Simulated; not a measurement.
# MnB: from a guess to a relaxed structure

Aim: relax a trial structure of MnB and see where it ends.

Method: DFT PBE, scalar-relativistic, plane waves, PAW.

**1. The system as given**

The structure is cubic, space group Pm-3m (No. 221). The conventional cell has a = 4.208 Å, b = 4.208 Å, c = 4.208 Å, α = 90.00°, β = 90.00°, γ = 90.00°. Mn (site symmetry 4/mmm) has 4 B at 2.10 Å as nearest neighbours. B (site symmetry 4/mmm) has 4 Mn at 2.10 Å as nearest neighbours.

Coordinates:

```
Mn B
1.0
     4.20837    0.00000    0.00000
     0.00000    4.20837    0.00000
     0.00000    0.00000    4.20837
Mn B
3 3
Direct
  0.00000 0.50000 0.50000
  0.50000 0.00000 0.50000
  0.50000 0.50000 0.00000
  0.50000 0.00000 0.00000
  0.00000 0.50000 0.00000
  0.00000 0.00000 0.50000
```

The cell is invented: random cell by space group and Wyckoff sites (Pm-3m, No. 221). Its size is a rough estimate.

**2. Probe: one point on a coarse mesh**

Input file input.yaml:

```yaml
crystal:
  lattice:
    - [4.20837084, 0.0, 0.0]
    - [0.0, 4.20837084, 0.0]
    - [0.0, 0.0, 4.20837084]
  atoms:
    - { symbol: Mn, position: [0.0, 0.5, 0.5], spin: 4.0 }
    - { symbol: Mn, position: [0.5, 0.0, 0.5], spin: 4.0 }
    - { symbol: Mn, position: [0.5, 0.5, 0.0], spin: 4.0 }
    - { symbol: B, position: [0.5, 0.0, 0.0] }
    - { symbol: B, position: [0.0, 0.5, 0.0] }
    - { symbol: B, position: [0.0, 0.0, 0.5] }
basis:
  ecutwfc: 420
kpoints:
  mp_grid: { grid: [4, 4, 4] }
hamiltonian:
  xc: pbe
scf:
  occupations: { method: gaussian, width: 0.1 }
  lower_state_search: "off"
output:
  forces: true
  stress: true
  eigenvalues: true
  populations: true
magnetization:
  spin_polarized: true
```

Started as:

```
dft run input.yaml --threads 1 --pin off --max-ram 2560MiB --backend cpu --events-out ev --progress --plain --runs-dir out
```

Output, cut to the lines that bear on the results:

```text
[...]
SCF converged after 13 iterations
Magnetization: 6.5408 μB (30.2704 up, 23.7296 down)
Absolute magnetization: 7.9055 μB (∫|ρ↑−ρ↓|, with the PAW one-centre terms)
Spin contamination: 0.3288 ħ² per cell (⟨S²⟩ above its minimum at these occupations)
Per-site moments (μB) at R_I (Å): [(2.181536568338653, 0.86797648575), (2.1815365683386534, 0.86797648575), (2.181536568338654, 0.86797648575), (-0.14688562348876857, 0.86797648575), (-0.14688562348876918, 0.86797648575), (-0.14688562348876827, 0.86797648575)]
Free energy (F): -12160.430233 eV
[...]
E sigma→0 (E₀):  -12160.419491 eV
Entropy (-TS):   -0.021484 eV (-3.581 meV/atom)
Fermi energy:    10.417453 eV
[...]
--- Forces (eV/Å), atoms counted from 1 ---
  atom   1  Mn     0.00000000     0.00000000    -0.00000000
  atom   2  Mn     0.00000000    -0.00000000     0.00000000
  atom   3  Mn    -0.00000000    -0.00000000    -0.00000000
  atom   4  B      0.00000000     0.00000000     0.00000000
  atom   5  B      0.00000000     0.00000000     0.00000000
  atom   6  B     -0.00000000    -0.00000000     0.00000000
[...]
--- Stress (GPa, compression-positive) ---
      -16.320996       0.000000       0.000000
        0.000000     -16.320996       0.000000
        0.000000       0.000000     -16.320996
  P = ⅓ Tr σ = -16.3210 GPa (-163.210 kbar)
--- Band table (eV; the first three rows and the last of 20) ---
[...]
--- Löwdin populations: 6 sites ---
  site symbol       q [e]    m [muB]
     0     Mn     14.3139     2.5073
     1     Mn     14.3139     2.5073
     2     Mn     14.3139     2.5073
     3      B      3.5624    -0.3104
     4      B      3.5624    -0.3104
     5      B      3.5624    -0.3104
  spilling = 0.006872 (of n_electrons = 54.000000)
```

Run time: 2.3 s. Hardware: 1 thread of AMD EPYC 9R45 (Zen 5), shared host; peak memory 0.38 GiB.

Site by site:

| atom | moment in the atom's sphere (μB) | Löwdin electrons |
| --- | --- | --- |
| Mn1 | 2.18 | 14.31 |
| Mn2 | 2.18 | 14.31 |
| Mn3 | 2.18 | 14.31 |
| B4 | -0.15 | 3.56 |
| B5 | -0.15 | 3.56 |
| B6 | -0.15 | 3.56 |

The Löwdin counts miss 0.37 of the 54 electrons, which the atomic orbitals do not span, so they are no charges.

The probe gives pressure -16.3 GPa, largest force 0.00 eV/Å, gap on this mesh none (metal). A guess like this is first relaxed loosely on the coarse mesh.

**3. A loose first relaxation**

input.yaml: that of step 2 with these lines changed.

```diff
@@ -28 +28,6 @@
   spin_polarized: true
+relax:
+  adjacent_minimum: "off"
+  f_tol: 0.04
+  max_steps: 70
+  cell: { stress_tol: 0.4 }
```

Started as:

```
dft run input.yaml --threads 1 --pin off --max-ram 2560MiB --backend cpu --events-out ev --progress --plain --runs-dir out
```

Output:

```text
Warning: RAYON_NUM_THREADS=1 ignored (pool sized by the plan → 1); use --threads N
Engine: dft, x86_64-unknown-linux-gnu
Pseudopotentials: kind: paw
Pseudopotential: Mn, paw, valence charge 15, recommended cutoff 420 eV (normal), Mn.paw
Pseudopotential: B, paw, valence charge 3, recommended cutoff 420 eV (normal), B.paw
Functional definition: PBE
  parameter kappa = 0.804
  parameter beta = 0.06672455060314922
  exchange = pbe_x(kappa = kappa, mu = beta*pi^2/3)
  correlation = pbe_c(beta = beta)
Crystal: 6 atoms, lattice volume = 74.532 Å³
Basis set: ecut = 420 eV, 1419 PW (Γ), exchange–correlation on 60×60×60 points (8 copies of the dense FFT grid, shifted against one another)
Bands: 40, of which v1, the nominal top of the filled ones, is band 27 counted from 1 (26 counted from 0)
Symmetry: 48 space group operations
Space group: Pm-3m (ITA 221), of the structure as read, at distance tolerance 4.2e-5 Å
Magnetic group: BNS 221.92 (UNI 1594), of the structure as read, at distance tolerance 4.2e-5 Å
k-points: 10 of 64
Non-local potential: Mn, projectors of the file, l = 0: 3, l = 1: 2, l = 2: 3, l = 3: 1
Non-local potential: B, projectors of the file, l = 0: 2, l = 1: 2, l = 2: 1
PAW form: soft (Blöchl's): semilocal exchange-correlation on the pseudo side does not see the compensation charge
PAW one-centre angular grid: Mn, 590 points (default); XC on 64 Gauss nodes
PAW one-centre angular grid: B, 110 points (default); XC on 64 Gauss nodes
Initial density: superposition of atomic densities (chi_scale 0.1, normalization cell)
Starting moments: Σ|m| = 12 μB on 3 of 6 sites
Initial wavefunctions: pseudopotential atomic-orbital guess
Functional: x = pbe(κ = 0.804, μ = 0.2195149727645171), c = pbe(β = 0.06672455060314922)
SCF iter   1: F=—  HF=-12160.332741 eV  |F-HF|=—  |Δ(HF+E_count)|=         —  Δρ=8.70e-2 (↑8.70e-2 ↓5.75e-2)  dr2=4.38e0  dr2_m=2.74e0  M=8.108 μB ∫|m|=9.505 μB  β_m=0.30  ethr=3.10e-3  ⟨swp⟩=6.0  Hψ=2710  notcnv=0
preconditioner: auto → Resta (q_TF=auto, 2.586 Å⁻¹)  ε∞=13.7  [insulator: Δε(μ)=0.098 eV  Ē_g=6.622 eV  σ=0.100 eV  W_gap=0.51  n_scr=18 (ndim 8)  ℏωp=23.6 eV  f_vac=0.000  D(μ)=3.27/eV (n_scr^D=26)  ε∞_Penn≈13.7]
spin=Collinear: Resta preconditioning applied to the charge; magnetization (m = ρ↑ − ρ↓) channel mixes plain (no charge-response kernel on spin).
SCF iter   2: F=—  HF=-12159.894284 eV  |F-HF|=—  |Δ(HF+E_count)|=   4.38e-1  Δρ=6.57e-2 (↑5.29e-2 ↓6.57e-2)  dr2=1.22e0  dr2_m=2.16e0  M=8.124 μB ∫|m|=9.609 μB  β_m=0.30  ethr=3.10e-3  ⟨swp⟩=2.3  Hψ=1298  notcnv=0  defer=67
Mixer restart at iter 2: flushing history
preconditioner: auto → Kerker (q_TF=auto, 2.586 Å⁻¹)  [metal: Δε(μ)=0.070 eV  Ē_g=6.590 eV  σ=0.100 eV  W_gap=0.34  n_scr=18 (ndim 8)  ℏωp=23.6 eV  f_vac=0.000  D(μ)=4.73/eV (n_scr^D=56)]
spin=Collinear: Kerker preconditioning applied to the charge; magnetization (m = ρ↑ − ρ↓) channel mixes plain (no charge-response kernel on spin).
spin-set hold released at iteration 2 (the charge has settled, or the pull on large starting moments outlasts its swing): the magnetisation degrees of freedom join the quasi-Newton model from the next iteration; the mixer history was flushed
SCF iter   3: F=—  HF=-12160.080884 eV  |F-HF|=—  |Δ(HF+E_count)|=   1.87e-1  Δρ=5.27e-2 (↑4.68e-2 ↓5.27e-2)  dr2=7.10e-1  dr2_m=1.55e0  M=7.674 μB ∫|m|=9.313 μB  β_m=0.49  ethr=2.26e-3  ⟨swp⟩=2.0  Hψ=919  notcnv=0  defer=67
SCF iter   4: F=—  HF=-12160.463385 eV  |F-HF|=—  |Δ(HF+E_count)|=   3.83e-1  Δρ=1.70e-2 (↑4.97e-3 ↓1.70e-2)  dr2=3.85e-1  dr2_m=3.43e-2  M=6.960 μB ∫|m|=8.584 μB  β_m=0.54  ethr=1.31e-3  ⟨swp⟩=2.0  Hψ=1228  notcnv=0  defer=67
SCF iter   5: F=—  HF=-12160.429626 eV  |F-HF|=—  |Δ(HF+E_count)|=   3.38e-2  Δρ=1.24e-2 (↑1.24e-2 ↓4.52e-3)  dr2=1.18e-1  dr2_m=2.31e-2  M=6.582 μB ∫|m|=8.149 μB  β_m=0.53  ethr=7.12e-4  ⟨swp⟩=2.5  Hψ=1349  notcnv=0  defer=70
SCF iter   6: F=—  HF=-12160.425097 eV  |F-HF|=—  |Δ(HF+E_count)|=   4.53e-3  Δρ=5.02e-3 (↑5.02e-3 ↓2.53e-3)  dr2=1.99e-2  dr2_m=6.94e-3  M=6.630 μB ∫|m|=8.123 μB  β_m=0.77  ethr=2.19e-4  ⟨swp⟩=2.3  Hψ=1136  notcnv=0  defer=70
SCF iter   7: F=—  HF=-12160.429426 eV  |F-HF|=—  |Δ(HF+E_count)|=   4.33e-3  Δρ=7.57e-4 (↑7.57e-4 ↓7.25e-4)  dr2=1.06e-3  dr2_m=2.33e-4  M=6.571 μB ∫|m|=7.950 μB  β_m=0.88  ethr=3.69e-5  ⟨swp⟩=2.0  Hψ=1197  notcnv=0  defer=70
SCF iter   8: F=—  HF=-12160.430153 eV  |F-HF|=—  |Δ(HF+E_count)|=   7.27e-4  Δρ=2.76e-4 (↑2.76e-4 ↓2.64e-4)  dr2=2.45e-4  dr2_m=2.63e-6  M=6.547 μB ∫|m|=7.910 μB  β_m=0.94  ethr=1.97e-6  ⟨swp⟩=2.0  Hψ=973  notcnv=0  defer=70
SCF iter   9: F=—  HF=-12160.430200 eV  |F-HF|=—  |Δ(HF+E_count)|=   4.71e-5  Δρ=6.35e-5 (↑5.97e-5 ↓6.35e-5)  dr2=6.67e-6  dr2_m=9.36e-7  M=6.540 μB ∫|m|=7.902 μB  β_m=0.97  ethr=4.53e-7  ⟨swp⟩=2.0  Hψ=925  notcnv=0  defer=70
SCF iter  10: F=—  HF=-12160.430233 eV  |F-HF|=—  |Δ(HF+E_count)|=   3.31e-5  Δρ=3.91e-5 (↑1.39e-5 ↓3.91e-5)  dr2=1.58e-6  dr2_m=1.45e-7  M=6.539 μB ∫|m|=7.903 μB  β_m=0.99  ethr=1.24e-8  ⟨swp⟩=2.0  Hψ=1034  notcnv=0  defer=70
SCF iter  11: F=—  HF=-12160.430234 eV  |F-HF|=—  |Δ(HF+E_count)|=   2.37e-7  Δρ=3.43e-5 (↑3.43e-5 ↓7.16e-6)  dr2=1.17e-6  dr2_m=1.65e-7  M=6.540 μB ∫|m|=7.905 μB  β_m=0.99  ethr=2.92e-9  ⟨swp⟩=2.1  Hψ=1060  notcnv=0  defer=70
SCF iter  12: F=—  HF=-12160.430234 eV  |F-HF|=—  |Δ(HF+E_count)|=   2.94e-8  Δρ=2.44e-5 (↑2.44e-5 ↓4.80e-6)  dr2=5.37e-7  dr2_m=8.21e-8  M=6.541 μB ∫|m|=7.905 μB  β_m=1.00  ethr=2.16e-9  ⟨swp⟩=1.1  Hψ=731  notcnv=0  defer=70
SCF iter  13: F=-12160.430233 eV  HF=-12160.430233 eV  |F-HF|=2.01e-9  |Δ(HF+E_count)|=   5.96e-8  Δρ=1.92e-6 (↑1.30e-6 ↓1.92e-6)  dr2=5.31e-9  dr2_m=2.65e-10  M=6.541 μB ∫|m|=7.905 μB  ethr=1.85e-10  ⟨swp⟩=8.4  Hψ=3296  notcnv=0
SCF 1 converged in 13 iterations: F = -12160.430233 eV  dr2 = 5.31e-9
relax step   1: F+E_penalty+E_count = -12160.43023346 eV  Δ(F+E_penalty+E_count) = +0.000e0 eV  max|allowed force component| = 3.827e-28 eV/Å  Δτ_max = 0.0000 Å  P = -16.321 GPa  Ω = 74.532 Å³  (13 SCF iters, dr2 threshold 1.00e-7 eV, accepted)
[... 21 lines left out ...]
relax step   2: F+E_penalty+E_count = -12160.94736808 eV  Δ(F+E_penalty+E_count) = -5.171e-1 eV  max|allowed force component| = 1.606e-29 eV/Å  Δτ_max = 0.0000 Å  P = -9.422 GPa  Ω = 68.438 Å³  energy of the carried Pulay correction = +4.369e-3 eV  (10 SCF iters, dr2 threshold 6.00e-7 eV, accepted)
[... 26 lines left out ...]
relax step   3: F+E_penalty+E_count = -12161.26614519 eV  Δ(F+E_penalty+E_count) = -3.188e-1 eV  max|allowed force component| = 3.664e-29 eV/Å  Δτ_max = 0.0000 Å  P = -1.838 GPa  Ω = 61.577 Å³  energy of the carried Pulay correction = +9.758e-3 eV  (18 SCF iters, dr2 threshold 6.00e-7 eV, accepted)
[... 13 lines left out ...]
relax step   4: F+E_penalty+E_count = -12161.26230382 eV  Δ(F+E_penalty+E_count) = +3.841e-3 eV  max|allowed force component| = 1.673e-29 eV/Å  Δτ_max = 0.0000 Å  P = +3.048 GPa  Ω = 60.117 Å³  energy of the carried Pulay correction = +1.098e-2 eV  (7 SCF iters, dr2 threshold 6.00e-7 eV, rejected (line search))
[... 13 lines left out ...]
relax step   5: F+E_penalty+E_count = -12161.26990231 eV  Δ(F+E_penalty+E_count) = -3.757e-3 eV  max|allowed force component| = 1.476e-29 eV/Å  Δτ_max = 0.0000 Å  P = -0.042 GPa  Ω = 61.020 Å³  energy of the carried Pulay correction = +1.022e-2 eV  (8 SCF iters, accepted)
[... 12 lines left out ...]
relax step   6: F+E_penalty+E_count = -12161.26384985 eV  Δ(F+E_penalty+E_count) = +6.052e-3 eV  max|allowed force component| = 9.625e-30 eV/Å  Δτ_max = 0.0000 Å  P = -0.139 GPa  Ω = 61.020 Å³  stress off target by 1.39e-1 GPa  SCF on the basis re-selected at this cell (its energy is not comparable with the rows above)  (6 SCF iters)
basis re-selected at this cell: Δ(F+E_penalty+E_count) = +6.052e-3 eV, ΔP = -0.097 GPa vs the last step (what re-selecting the basis moved, of the pressure what is left beyond the Pulay correction that the steps carried, after the strain that the cell walked since its last selection, with what the two solves' SCF thresholds leave and, on support functions, any second-order correction that the steps lacked; it is no measure of the basis error at this ecutwfc). The dense FFT grid was sized anew with the basis: this SCF ran on 27×27×27 points, the steps before it on 30×30×30, so part of this shift can come from that change (see relax.cell in the input reference). This SCF's stress stands 1.39e-1 GPa from its target on what of the cell is left free (relax.cell.stress_tol is 4.00e-1 GPa) and its largest allowed force component is 9.63e-30 eV/Å (relax.f_tol is 4.00e-2 eV/Å): within both
SCF converged after 6 iterations
Magnetization: 2.0547 μB (28.0274 up, 25.9726 down)
Absolute magnetization: 2.4335 μB (∫|ρ↑−ρ↓|, with the PAW one-centre terms)
Spin contamination: 0.0409 ħ² per cell (⟨S²⟩ above its minimum at these occupations)
Per-site moments (μB) at R_I (Å): [(0.652945113392354, 0.8119900270633355), (0.6529451133923541, 0.8119900270633355), (0.6529451133923536, 0.8119900270633355), (-0.03908010322828875, 0.8119900270633355), (-0.03908010322828816, 0.8119900270633355), (-0.039080103228288594, 0.8119900270633355)]
Free energy (F): -12161.263850 eV
Harris-Foulkes:  -12161.263850 eV  (|F-HF|=1.17e-9)
Internal energy: -12161.246786 eV  (E = F + TS)
E sigma→0 (E₀):  -12161.255318 eV
Entropy (-TS):   -0.017064 eV (-2.844 meV/atom)
Fermi energy:    13.349599 eV
--- Per-component energies (eV) ---
  E_band       = -709.730983
  E_kinetic    = 1060.344836
  E_local      = -6474.908691  (includes V_loc(G=0)·N_el)
  E_nonlocal   = 748.617676
  E_hartree    = 2699.174992
  E_xc         = -440.017595
  E_vxc        = -554.563762  (∫ρ·V_xc dr)
  E_paw        = -4125.482731  (= ΣΔE_a)
  E_vpaw       = -887.574469  (= ΣTr[D̂ρ^β])
  E_aug_tail   = -0.000033  (compensation charges beyond the density's cutoff)
  E_ewald      = -5628.975240
  E_smearing   = -0.017064  (= −TS)
  E_closure    = 0.000000  (closes the sum)
  Σ components = -12161.263850   (vs F -12161.263850, Δ=0.00e0)
--- Forces (eV/Å), atoms counted from 1 ---
  atom   1  Mn     0.00000000     0.00000000     0.00000000
  atom   2  Mn    -0.00000000     0.00000000     0.00000000
  atom   3  Mn     0.00000000     0.00000000    -0.00000000
  atom   4  B      0.00000000    -0.00000000     0.00000000
  atom   5  B     -0.00000000     0.00000000     0.00000000
  atom   6  B     -0.00000000     0.00000000     0.00000000
  max |Σ_I F_I| component: 2.08e-29 eV/Å
--- Stress (GPa, compression-positive) ---
       -0.138985       0.000000      -0.000000
        0.000000      -0.138985       0.000000
       -0.000000       0.000000      -0.138985
  P = ⅓ Tr σ = -0.1390 GPa (-1.390 kbar)
--- Band table (eV; the first three rows and the last of 20) ---
  k-point 0 ↑: bands = ["-66.0833", "-66.0465", "-66.0465", "-34.9284", "-34.9284", "-34.9284", "-34.8710", "-34.8710", "-34.8710", "-34.6828", "-34.6828", "-34.6828", "2.5883", "6.9651", "6.9651", "9.7291", "10.7518", "10.7518", "10.7518", "10.8126", "10.8126", "10.8126", "12.5258", "12.5258", "12.5258", "13.1797", "13.1797", "13.4448", "14.3105", "14.3105", "14.3105", "15.5649", "15.5649", "15.5649", "17.6660", "17.6660", "18.1807", "18.1807", "18.1807", "19.7114"]
[... 3 lines left out ...]
--- Relaxed structure (5 steps of the walk, 4 accepted, 1 SCFs on fresh bases) ---
  F+E_penalty+E_count = -12161.26384985 eV   max|allowed force component| = 9.625e-30 eV/Å   (the final SCF, on the basis selected at the relaxed cell)
  cell:  # Å, volume = 61.0197 Å³
    - [3.9369213433373837, 9.950638046000719e-34, 6.419766481290784e-35]
    - [1.3802497934775189e-33, 3.9369213433373837, 0.0]
    - [1.7333369499485123e-33, 0.0, 3.9369213433373837]
  atoms:
    - { symbol: Mn, position: [2.7153463349963015e-33, 0.5, 0.5] }
    - { symbol: Mn, position: [0.5, -3.1526493028142673e-34, 0.5] }
    - { symbol: Mn, position: [0.5, 0.5, -9.152852814591291e-35] }
    - { symbol: B, position: [0.5, -8.034170803918456e-34, 1.525475469098425e-34] }
    - { symbol: B, position: [1.1288518471337197e-33, 0.5, 2.1356656567385413e-34] }
    - { symbol: B, position: [-2.745855844372478e-34, 4.779823136508829e-34, 0.5] }
--- Löwdin populations: 6 sites ---
  site symbol       q [e]    m [muB]
     0     Mn     14.4609     0.7729
     1     Mn     14.4609     0.7729
     2     Mn     14.4609     0.7729
     3      B      3.4241    -0.0868
     4      B      3.4241    -0.0868
     5      B      3.4241    -0.0868
  spilling = 0.006386 (of n_electrons = 54.000000)
```

It took 11 s on 1 thread of AMD EPYC 9R45 (Zen 5), shared host; peak memory 0.4 GiB.

Step by step:

| step | energy from step 1 (eV/cell) | largest force component (eV/Å) | pressure (GPa) | volume (Å³) |
| --- | --- | --- | --- | --- |
| 1 | 0.0000 | 0.0000 | -16.32 | 74.53 |
| 2 | -0.5171 | 0.0000 | -9.42 | 68.44 |
| 3 | -0.8359 | 0.0000 | -1.84 | 61.58 |
| 4 | -0.8321 | 0.0000 | 3.05 | 60.12 |
| 5 | -0.8397 | 0.0000 | -0.04 | 61.02 |
| 6 | -0.8336 | 0.0000 | -0.14 | 61.02 |

Step 1 is the start. Step 6 repeats the geometry before it on a plane-wave basis chosen anew for that cell, so its energy need not be comparable with the rows above. Step 4 was tried and not accepted.

|  | before | after | change |
| --- | --- | --- | --- |
| a (Å) | 4.208 | 3.937 | -6.5 % |
| b (Å) | 4.208 | 3.937 | -6.5 % |
| c (Å) | 4.208 | 3.937 | -6.5 % |
| volume (Å³/atom) | 12.42 | 10.17 | -18.1 % |
| shortest distance (Å) | 2.104 | 1.968 | -6.5 % |
| space group (0.01 Å) | Pm-3m | Pm-3m | same |

The run keeps the 48 symmetry operations of the start, so it could not have lowered the symmetry.

Site by site:

| atom | moment in the atom's sphere (μB) | Löwdin electrons |
| --- | --- | --- |
| Mn1 | 0.65 | 14.46 |
| Mn2 | 0.65 | 14.46 |
| Mn3 | 0.65 | 14.46 |
| B4 | -0.04 | 3.42 |
| B5 | -0.04 | 3.42 |
| B6 | -0.04 | 3.42 |

The Löwdin counts miss 0.34 of the 54 electrons, which the atomic orbitals do not span, so they are no charges.

(Part 1 of 2 ends here.)
